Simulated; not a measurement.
**Filling a parabolic well with ω = 3.85 hartree*: electrons 13 to 16**

Which level does each new electron take in a parabolic well with ω = 3.85 hartree*, and at which counts is the dot hardest to charge further? Each count tries a few candidate levels and keeps the lowest.

The numbers are computed with a radial solver (version 2): non-relativistic spin-polarised Kohn-Sham, LDA (Slater exchange, Perdew-Wang correlation), spherically averaged shells.

## Step 1: What is given

* well: a parabolic well with ω = 3.85 hartree*
* functional: LDA (Slater exchange, Perdew-Wang correlation)
* levels: named by radial order: 1s, 1p, 1d, 2s, 1f and so on
* units: effective atomic units, hartree* and bohr*
* configuration carried in: 1s2 1p6 1d(up 4, down 0) (N = 12, energy 188.749076)

Each count now gets its runs.

## Step 2: Electron number 13

Next run: add 1d up. The run's settings:

```ini
kind = parabolic
xc = PW
omega = 3.85  # hartree
z = 0  # e
electrons = 13
background = 0  # e
configuration = 1s2 1p6 1d(up 5, down 0)
```

Started as:

```console
> python run_model.py task.json out
```

task.json names the series; the program runs every candidate in turn, and a move starts from the lowest state found so far. In the records, mag is the spin moment and err the last SCF error; their hartree and bohr are effective units.

From the run's result record (rounded, not every field):

```text
status: converged
energy_total [hartree]: 212.969273
energy_kinetic [hartree]: 52.79915
energy_external [hartree]: 88.78374
energy_hartree [hartree]: 83.07196
energy_xc [hartree]: -11.68558
energy_background [hartree]: 0.0
orbitals [level, occupation, hartree, mean radius in bohr]:
  - ["1s up", 1, 19.0157, 0.688033]
  - ["1p up", 3, 21.7264, 0.88692]
  - ["1d up", 5, 24.6217, 1.03586]
  - ["1s down", 1, 19.1837, 0.680344]
  - ["1p down", 3, 21.9512, 0.88377]
r2_mean [bohr^2]: 0.921507
mag [bohr magneton]: 5
err: 1.8e-10
```

Next run: add 1d down. Changed: configuration = 1s2 1p6 1d(up 4, down 1).

Result:

```text
status: converged
energy_total [hartree]: 213.161218
energy_kinetic [hartree]: 52.76108
energy_external [hartree]: 88.84284
energy_hartree [hartree]: 83.04636
energy_xc [hartree]: -11.48907
energy_background [hartree]: 0.0
orbitals [level, occupation, hartree, mean radius in bohr]:
  - ["1s up", 1, 19.0413, 0.686797]
  - ["1p up", 3, 21.761, 0.886504]
  - ["1d up", 4, 24.6586, 1.03603]
  - ["1s down", 1, 19.1408, 0.682341]
  - ["1p down", 3, 21.8932, 0.884759]
  - ["1d down", 1, 24.8008, 1.03645]
r2_mean [bohr^2]: 0.9221204
mag [bohr magneton]: 3
err: 1.8e-10
```

Next run: add 2s up. Changed: configuration = 1s2 1p6 1d(up 4, down 0) 2s(up 1, down 0).

Result:

```text
status: converged
energy_total [hartree]: 213.293276
energy_kinetic [hartree]: 52.76604
energy_external [hartree]: 88.88064
energy_hartree [hartree]: 83.26381
energy_xc [hartree]: -11.61721
energy_background [hartree]: 0.0
orbitals [level, occupation, hartree, mean radius in bohr]:
  - ["1s up", 1, 19.0618, 0.692073]
  - ["1p up", 3, 21.7425, 0.889677]
  - ["1d up", 4, 24.6208, 1.03744]
  - ["2s up", 1, 24.9595, 0.937789]
  - ["1s down", 1, 19.2674, 0.690666]
  - ["1p down", 3, 21.9599, 0.887597]
r2_mean [bohr^2]: 0.9225127
mag [bohr magneton]: 5
err: 4.1e-10
```

Next run: move 1d up to 1d down: the same state as a run above.

Next run: move 1d up to 2s up: the same state as a run above.

| candidate | configuration | above the lowest (hartree*) |
| --- | --- | --- |
| add 1d up | 1s2 1p6 1d(up 5, down 0) | lowest |
| add 1d down | 1s2 1p6 1d(up 4, down 1) | 0.192 |
| add 2s up | 1s2 1p6 1d(up 4, down 0) 2s(up 1, down 0) | 0.324 |
| move 1d up to 1d down | 1s2 1p6 1d(up 4, down 1) | 0.192 |
| move 1d up to 2s up | 1s2 1p6 1d(up 4, down 0) 2s(up 1, down 0) | 0.324 |

Lowest: 1s2 1p6 1d(up 5, down 0).

## Step 3: 14 electrons

Next run: add 1d down. The run's settings:

```ini
kind = parabolic
xc = PW
omega = 3.85  # hartree
z = 0  # e
electrons = 14
background = 0  # e
configuration = 1s2 1p6 1d(up 5, down 1)
```

From the run's result record (rounded, not every field):

```text
status: converged
energy_total [hartree]: 238.218015
energy_kinetic [hartree]: 57.3108
energy_external [hartree]: 98.72585
energy_hartree [hartree]: 94.73237
energy_xc [hartree]: -12.55101
energy_background [hartree]: 0.0
orbitals [level, occupation, hartree, mean radius in bohr]:
  - ["1s up", 1, 19.9232, 0.692255]
  - ["1p up", 3, 22.6002, 0.893289]
  - ["1d up", 5, 25.4543, 1.04324]
  - ["1s down", 1, 20.0501, 0.686581]
  - ["1p down", 3, 22.7679, 0.891175]
  - ["1d down", 1, 25.6337, 1.0439]
r2_mean [bohr^2]: 0.9515057
mag [bohr magneton]: 4
err: 2.9e-10
```

Next run: add 2s up. Changed: configuration = 1s2 1p6 1d(up 5, down 0) 2s(up 1, down 0).

Result:

```text
status: converged
energy_total [hartree]: 238.31359
energy_kinetic [hartree]: 57.32392
energy_external [hartree]: 98.75299
energy_hartree [hartree]: 94.94044
energy_xc [hartree]: -12.70376
energy_background [hartree]: 0.0
orbitals [level, occupation, hartree, mean radius in bohr]:
  - ["1s up", 1, 19.9449, 0.697572]
  - ["1p up", 3, 22.5836, 0.896413]
  - ["1d up", 5, 25.4191, 1.04458]
  - ["2s up", 1, 25.757, 0.942842]
  - ["1s down", 1, 20.1764, 0.695095]
  - ["1p down", 3, 22.834, 0.894085]
r2_mean [bohr^2]: 0.9517672
mag [bohr magneton]: 6
err: 5.2e-10
```

Next run: add 2s down. Changed: configuration = 1s2 1p6 1d(up 5, down 0) 2s(up 0, down 1).

Result:

```text
status: converged
energy_total [hartree]: 238.470457
energy_kinetic [hartree]: 57.30175
energy_external [hartree]: 98.80481
energy_hartree [hartree]: 94.91062
energy_xc [hartree]: -12.54672
energy_background [hartree]: 0.0
orbitals [level, occupation, hartree, mean radius in bohr]:
  - ["1s up", 1, 20.0029, 0.702479]
  - ["1p up", 3, 22.6089, 0.896958]
  - ["1d up", 5, 25.4418, 1.04407]
  - ["1s down", 1, 20.1007, 0.690293]
  - ["1p down", 3, 22.7906, 0.894122]
  - ["2s down", 1, 25.9018, 0.947883]
r2_mean [bohr^2]: 0.9522667
mag [bohr magneton]: 4
err: 4.4e-10
```

Next run: move 1d down to 2s up: the same state as a run above.

Next run: move 1d down to 2s down: the same state as a run above.

Next run: move 1d up to 1d down. Changed: configuration = 1s2 1p6 1d(up 4, down 2).

Result:

```text
status: converged
energy_total [hartree]: 238.351515
energy_kinetic [hartree]: 57.28484
energy_external [hartree]: 98.76695
energy_hartree [hartree]: 94.71414
energy_xc [hartree]: -12.41441
energy_background [hartree]: 0.0
orbitals [level, occupation, hartree, mean radius in bohr]:
  - ["1s up", 1, 19.9497, 0.691034]
  - ["1p up", 3, 22.6353, 0.892886]
  - ["1d up", 4, 25.4916, 1.04343]
  - ["1s down", 1, 20.0126, 0.68826]
  - ["1p down", 3, 22.7181, 0.891885]
  - ["1d down", 2, 25.5799, 1.04379]
r2_mean [bohr^2]: 0.9519018
mag [bohr magneton]: 2
err: 1.3e-09
```

Next run: move 1d up to 2s up. Changed: configuration = 1s2 1p6 1d(up 4, down 1) 2s(up 1, down 0).

Result:

```text
status: converged
energy_total [hartree]: 238.528293
energy_kinetic [hartree]: 57.28396
energy_external [hartree]: 98.81998
energy_hartree [hartree]: 94.90915
energy_xc [hartree]: -12.4848
energy_background [hartree]: 0.0
orbitals [level, occupation, hartree, mean radius in bohr]:
  - ["1s up", 1, 19.9689, 0.69635]
  - ["1p up", 3, 22.6161, 0.896068]
  - ["1d up", 4, 25.4534, 1.04483]
  - ["2s up", 1, 25.7784, 0.943619]
  - ["1s down", 1, 20.1327, 0.697039]
  - ["1p down", 3, 22.7765, 0.894998]
  - ["1d down", 1, 25.6202, 1.04476]
r2_mean [bohr^2]: 0.9524129
mag [bohr magneton]: 4
err: 6.1e-10
```

| candidate | configuration | above the lowest (hartree*) |
| --- | --- | --- |
| add 1d down | 1s2 1p6 1d(up 5, down 1) | lowest |
| add 2s up | 1s2 1p6 1d(up 5, down 0) 2s(up 1, down 0) | 0.0956 |
| add 2s down | 1s2 1p6 1d(up 5, down 0) 2s(up 0, down 1) | 0.252 |
| move 1d down to 2s up | 1s2 1p6 1d(up 5, down 0) 2s(up 1, down 0) | 0.0956 |
| move 1d down to 2s down | 1s2 1p6 1d(up 5, down 0) 2s(up 0, down 1) | 0.252 |
| move 1d up to 1d down | 1s2 1p6 1d(up 4, down 2) | 0.134 |
| move 1d up to 2s up | 1s2 1p6 1d(up 4, down 1) 2s(up 1, down 0) | 0.310 |

The series goes on from 1s2 1p6 1d(up 5, down 1).

## Step 4: Electron number 15

Next run: add 1d down. The run's settings:

```ini
kind = parabolic
xc = PW
omega = 3.85  # hartree
z = 0  # e
electrons = 15
background = 0  # e
configuration = 1s2 1p6 1d(up 5, down 2)
```

From the run's result record (rounded, not every field):

```text
status: converged
energy_total [hartree]: 264.237463
energy_kinetic [hartree]: 61.71355
energy_external [hartree]: 108.887
energy_hartree [hartree]: 107.1054
energy_xc [hartree]: -13.46846
energy_background [hartree]: 0.0
orbitals [level, occupation, hartree, mean radius in bohr]:
  - ["1s up", 1, 20.8212, 0.696424]
  - ["1p up", 3, 23.4655, 0.899603]
  - ["1d up", 5, 26.2796, 1.05056]
  - ["1s down", 1, 20.9117, 0.692438]
  - ["1p down", 3, 23.5839, 0.898236]
  - ["1d down", 2, 26.4053, 1.05116]
r2_mean [bohr^2]: 0.9794747
mag [bohr magneton]: 3
err: 3.5e-10
```

Next run: add 2s up. Changed: configuration = 1s2 1p6 1d(up 5, down 1) 2s(up 1, down 0).

Result:

```text
status: converged
energy_total [hartree]: 264.377368
energy_kinetic [hartree]: 61.72092
energy_external [hartree]: 108.9293
energy_hartree [hartree]: 107.2912
energy_xc [hartree]: -13.56403
energy_background [hartree]: 0.0
orbitals [level, occupation, hartree, mean radius in bohr]:
  - ["1s up", 1, 20.8417, 0.701783]
  - ["1p up", 3, 23.4481, 0.902739]
  - ["1d up", 5, 26.244, 1.05189]
  - ["2s up", 1, 26.5682, 0.948609]
  - ["1s down", 1, 21.0316, 0.701398]
  - ["1p down", 3, 23.642, 0.901409]
  - ["1d down", 1, 26.4453, 1.05214]
r2_mean [bohr^2]: 0.9798551
mag [bohr magneton]: 5
err: 7.9e-10
```

Next run: add 2s down. Changed: configuration = 1s2 1p6 1d(up 5, down 1) 2s(up 0, down 1).

Result:

```text
status: converged
energy_total [hartree]: 264.493542
energy_kinetic [hartree]: 61.70494
energy_external [hartree]: 108.9676
energy_hartree [hartree]: 107.269
energy_xc [hartree]: -13.44801
energy_background [hartree]: 0.0
orbitals [level, occupation, hartree, mean radius in bohr]:
  - ["1s up", 1, 20.9006, 0.706848]
  - ["1p up", 3, 23.474, 0.903328]
  - ["1d up", 5, 26.2671, 1.05139]
  - ["1s down", 1, 20.9601, 0.69632]
  - ["1p down", 3, 23.604, 0.901141]
  - ["1d down", 1, 26.4081, 1.05305]
  - ["2s down", 1, 26.6764, 0.952416]
r2_mean [bohr^2]: 0.9801998
mag [bohr magneton]: 3
err: 8.2e-10
```

Next run: move 1d down to 2s up: the same state as a run above.

Next run: move 1d down to 2s down: the same state as a run above.

Next run: move 1d up to 1d down. Changed: configuration = 1s2 1p6 1d(up 4, down 3).

Result:

```text
status: converged
energy_total [hartree]: 264.320897
energy_kinetic [hartree]: 61.69764
energy_external [hartree]: 108.9127
energy_hartree [hartree]: 107.0937
energy_xc [hartree]: -13.38313
energy_background [hartree]: 0.0
orbitals [level, occupation, hartree, mean radius in bohr]:
  - ["1s up", 1, 20.8482, 0.695214]
  - ["1p up", 3, 23.5009, 0.899217]
  - ["1d up", 4, 26.3171, 1.05077]
  - ["1s down", 1, 20.8782, 0.693903]
  - ["1p down", 3, 23.5401, 0.898776]
  - ["1d down", 3, 26.3586, 1.05097]
r2_mean [bohr^2]: 0.9797061
mag [bohr magneton]: 1
err: 1.6e-10
```

Next run: move 1d up to 2s up. Changed: configuration = 1s2 1p6 1d(up 4, down 2) 2s(up 1, down 0).

Result:

```text
status: converged
energy_total [hartree]: 264.534392
energy_kinetic [hartree]: 61.6926
energy_external [hartree]: 108.9784
energy_hartree [hartree]: 107.2676
energy_xc [hartree]: -13.40415
energy_background [hartree]: 0.0
orbitals [level, occupation, hartree, mean radius in bohr]:
  - ["1s up", 1, 20.8665, 0.700573]
  - ["1p up", 3, 23.4812, 0.902405]
  - ["1d up", 4, 26.2787, 1.05215]
  - ["2s up", 1, 26.5903, 0.949399]
  - ["1s down", 1, 20.9932, 0.703031]
  - ["1p down", 3, 23.5924, 0.902066]
  - ["1d down", 2, 26.3921, 1.052]
r2_mean [bohr^2]: 0.9802968
mag [bohr magneton]: 3
err: 8.9e-10
```

| candidate | configuration | above the lowest (hartree*) |
| --- | --- | --- |
| add 1d down | 1s2 1p6 1d(up 5, down 2) | lowest |
| add 2s up | 1s2 1p6 1d(up 5, down 1) 2s(up 1, down 0) | 0.140 |
| add 2s down | 1s2 1p6 1d(up 5, down 1) 2s(up 0, down 1) | 0.256 |
| move 1d down to 2s up | 1s2 1p6 1d(up 5, down 1) 2s(up 1, down 0) | 0.140 |
| move 1d down to 2s down | 1s2 1p6 1d(up 5, down 1) 2s(up 0, down 1) | 0.256 |
| move 1d up to 1d down | 1s2 1p6 1d(up 4, down 3) | 0.0834 |
| move 1d up to 2s up | 1s2 1p6 1d(up 4, down 2) 2s(up 1, down 0) | 0.297 |

Lowest: 1s2 1p6 1d(up 5, down 2).

From the same record, its empty bound levels (hartree) and its density (bohr, e/bohr³):

```text
empty: [["2s up", 26.566], ["1f up", 29.248], ["2p up", 29.691], ["2s down", 26.653], ["1f down", 29.369], ["2p down", 29.776]]
r: [0.03959, 0.1391, 0.2385, 0.338, 0.4375, 0.537, 0.6364, 0.7359, 0.8354, 0.9349, 1.034, 1.134, 1.233, 1.333, 1.432, 1.532, 1.631, 1.731, 1.83, 1.93]
n: [1.481, 1.563, 1.727, 1.944, 2.17, 2.347, 2.417, 2.343, 2.119, 1.777, 1.377, 0.9785, 0.6399, 0.3811, 0.2086, 0.1036, 0.04734, 0.0196, 0.007494, 0.002592]
```

## Step 5: Electron number 16

Next run: add 1d down. The run's settings:

```ini
kind = parabolic
xc = PW
omega = 3.85  # hartree
z = 0  # e
electrons = 16
background = 0  # e
configuration = 1s2 1p6 1d(up 5, down 3)
```

From the run's result record (rounded, not every field):

```text
status: converged
energy_total [hartree]: 291.028514
energy_kinetic [hartree]: 66.01049
energy_external [hartree]: 119.2689
energy_hartree [hartree]: 120.1781
energy_xc [hartree]: -14.42895
energy_background [hartree]: 0.0
orbitals [level, occupation, hartree, mean radius in bohr]:
  - ["1s up", 1, 21.7097, 0.700535]
  - ["1p up", 3, 24.3223, 0.905868]
  - ["1d up", 5, 27.0976, 1.05783]
  - ["1s down", 1, 21.7674, 0.698018]
  - ["1p down", 3, 24.3971, 0.905064]
  - ["1d down", 3, 27.1765, 1.05827]
r2_mean [bohr^2]: 1.00581
mag [bohr magneton]: 2
err: 3.4e-10
```

Next run: add 2s up. Changed: configuration = 1s2 1p6 1d(up 5, down 2) 2s(up 1, down 0).

Result:

```text
status: converged
energy_total [hartree]: 291.204993
energy_kinetic [hartree]: 66.01371
energy_external [hartree]: 119.3238
energy_hartree [hartree]: 120.343
energy_xc [hartree]: -14.47547
energy_background [hartree]: 0.0
orbitals [level, occupation, hartree, mean radius in bohr]:
  - ["1s up", 1, 21.7292, 0.705938]
  - ["1p up", 3, 24.3044, 0.909011]
  - ["1d up", 5, 27.0617, 1.05914]
  - ["2s up", 1, 27.3725, 0.954329]
  - ["1s down", 1, 21.8822, 0.707327]
  - ["1p down", 3, 24.4493, 0.908411]
  - ["1d down", 2, 27.21, 1.05931]
r2_mean [bohr^2]: 1.006272
mag [bohr magneton]: 4
err: 1.2e-09
```

Next run: add 2s down. Changed: configuration = 1s2 1p6 1d(up 5, down 2) 2s(up 0, down 1).

Result:

```text
status: converged
energy_total [hartree]: 291.286582
energy_kinetic [hartree]: 66.00276
energy_external [hartree]: 119.3507
energy_hartree [hartree]: 120.3272
energy_xc [hartree]: -14.39413
energy_background [hartree]: 0.0
orbitals [level, occupation, hartree, mean radius in bohr]:
  - ["1s up", 1, 21.7889, 0.711154]
  - ["1p up", 3, 24.3306, 0.909646]
  - ["1d up", 5, 27.085, 1.05865]
  - ["1s down", 1, 21.814, 0.702054]
  - ["1p down", 3, 24.4152, 0.907946]
  - ["1d down", 2, 27.1778, 1.06003]
  - ["2s down", 1, 27.449, 0.957049]
r2_mean [bohr^2]: 1.006499
mag [bohr magneton]: 2
err: 1.2e-09
```

Next run: move 1d down to 2s up: the same state as a run above.

Next run: move 1d down to 2s down: the same state as a run above.

Next run: move 1d up to 1d down. Changed: configuration = 1s2 1p6 1d(up 4, down 4).

Result:

```text
status: converged
energy_total [hartree]: 291.067935
energy_kinetic [hartree]: 66.00312
energy_external [hartree]: 119.2811
energy_hartree [hartree]: 120.1724
energy_xc [hartree]: -14.38864
energy_background [hartree]: 0.0
orbitals [level, occupation, hartree, mean radius in bohr]:
  - ["1s up", 1, 21.7371, 0.699331]
  - ["1p up", 3, 24.3579, 0.905496]
  - ["1d up", 4, 27.135, 1.05805]
  - ["1s down", 1, 21.7371, 0.699331]
  - ["1p down", 3, 24.3579, 0.905496]
  - ["1d down", 4, 27.135, 1.05805]
r2_mean [bohr^2]: 1.005912
mag [bohr magneton]: 0
err: 9.8e-10
```

Next run: move 1d up to 2s up. Changed: configuration = 1s2 1p6 1d(up 4, down 3) 2s(up 1, down 0).

Result:

```text
status: converged
energy_total [hartree]: 291.312373
energy_kinetic [hartree]: 65.9951
energy_external [hartree]: 119.3576
energy_hartree [hartree]: 120.3261
energy_xc [hartree]: -14.36638
energy_background [hartree]: 0.0
orbitals [level, occupation, hartree, mean radius in bohr]:
  - ["1s up", 1, 21.7546, 0.704739]
  - ["1p up", 3, 24.3377, 0.908691]
  - ["1d up", 4, 27.0967, 1.05941]
  - ["2s up", 1, 27.3951, 0.955134]
  - ["1s down", 1, 21.8478, 0.708747]
  - ["1p down", 3, 24.4055, 0.908909]
  - ["1d down", 3, 27.1636, 1.0591]
r2_mean [bohr^2]: 1.006557
mag [bohr magneton]: 2
err: 1.2e-09
```

| candidate | configuration | above the lowest (hartree*) |
| --- | --- | --- |
| add 1d down | 1s2 1p6 1d(up 5, down 3) | lowest |
| add 2s up | 1s2 1p6 1d(up 5, down 2) 2s(up 1, down 0) | 0.176 |
| add 2s down | 1s2 1p6 1d(up 5, down 2) 2s(up 0, down 1) | 0.258 |
| move 1d down to 2s up | 1s2 1p6 1d(up 5, down 2) 2s(up 1, down 0) | 0.176 |
| move 1d down to 2s down | 1s2 1p6 1d(up 5, down 2) 2s(up 0, down 1) | 0.258 |
| move 1d up to 1d down | 1s2 1p6 1d(up 4, down 4) | 0.0394 |
| move 1d up to 2s up | 1s2 1p6 1d(up 4, down 3) 2s(up 1, down 0) | 0.284 |

The series goes on from 1s2 1p6 1d(up 5, down 3).

## Step 6: Collected

| N | configuration | unpaired | chemical potential (hartree*) | addition energy (hartree*) | rms radius (bohr*) |
| --- | --- | --- | --- | --- | --- |
| 13 | 1s2 1p6 1d(up 5, down 0) | 5 | 24.22 | 1.03 | 0.960 |
| 14 | 1s2 1p6 1d(up 5, down 1) | 4 | 25.25 | 0.771 | 0.975 |
| 15 | 1s2 1p6 1d(up 5, down 2) | 3 | 26.02 | 0.772 | 0.990 |
| 16 | 1s2 1p6 1d(up 5, down 3) | 2 | 26.79 | - | 1.00 |

Chemical potential E(N) - E(N-1); addition energy E(N+1) + E(N-1) - 2E(N).

Density of N = 16:

r (bohr*), 1000 × density and a bar:
```
     0.04    1453.90 ##################
     0.19    1608.90 ####################
     0.34    1925.60 #######################
     0.49    2276.80 ############################
     0.64    2460.50 ##############################
     0.80    2313.90 ############################
     0.95    1840.00 ######################
     1.10    1213.80 ###############
     1.25     658.21 ########
     1.40     290.78 ####
     1.55     104.26 #
     1.70      30.32 
     1.85       7.09 
     2.01       1.36
```

## Step 7: Results

| quantity | value |
| --- | --- |
| closed shells at N | none in this range |
| largest addition energy | 1.03 hartree* at N = 13 (of N = 13 to 15) |
| most unpaired electrons | 5 at N = 13 |
| configuration at N = 16 | 1s2 1p6 1d(up 5, down 3) |

In words: No closed-shell configuration falls in this range; the second difference peaks at N = 13, where a shell is half full. The largest moment in range is 5, first at N = 13: exchange favours parallel spins in open shells. Only a few candidates are tried at each count, so a lower state may have been missed.
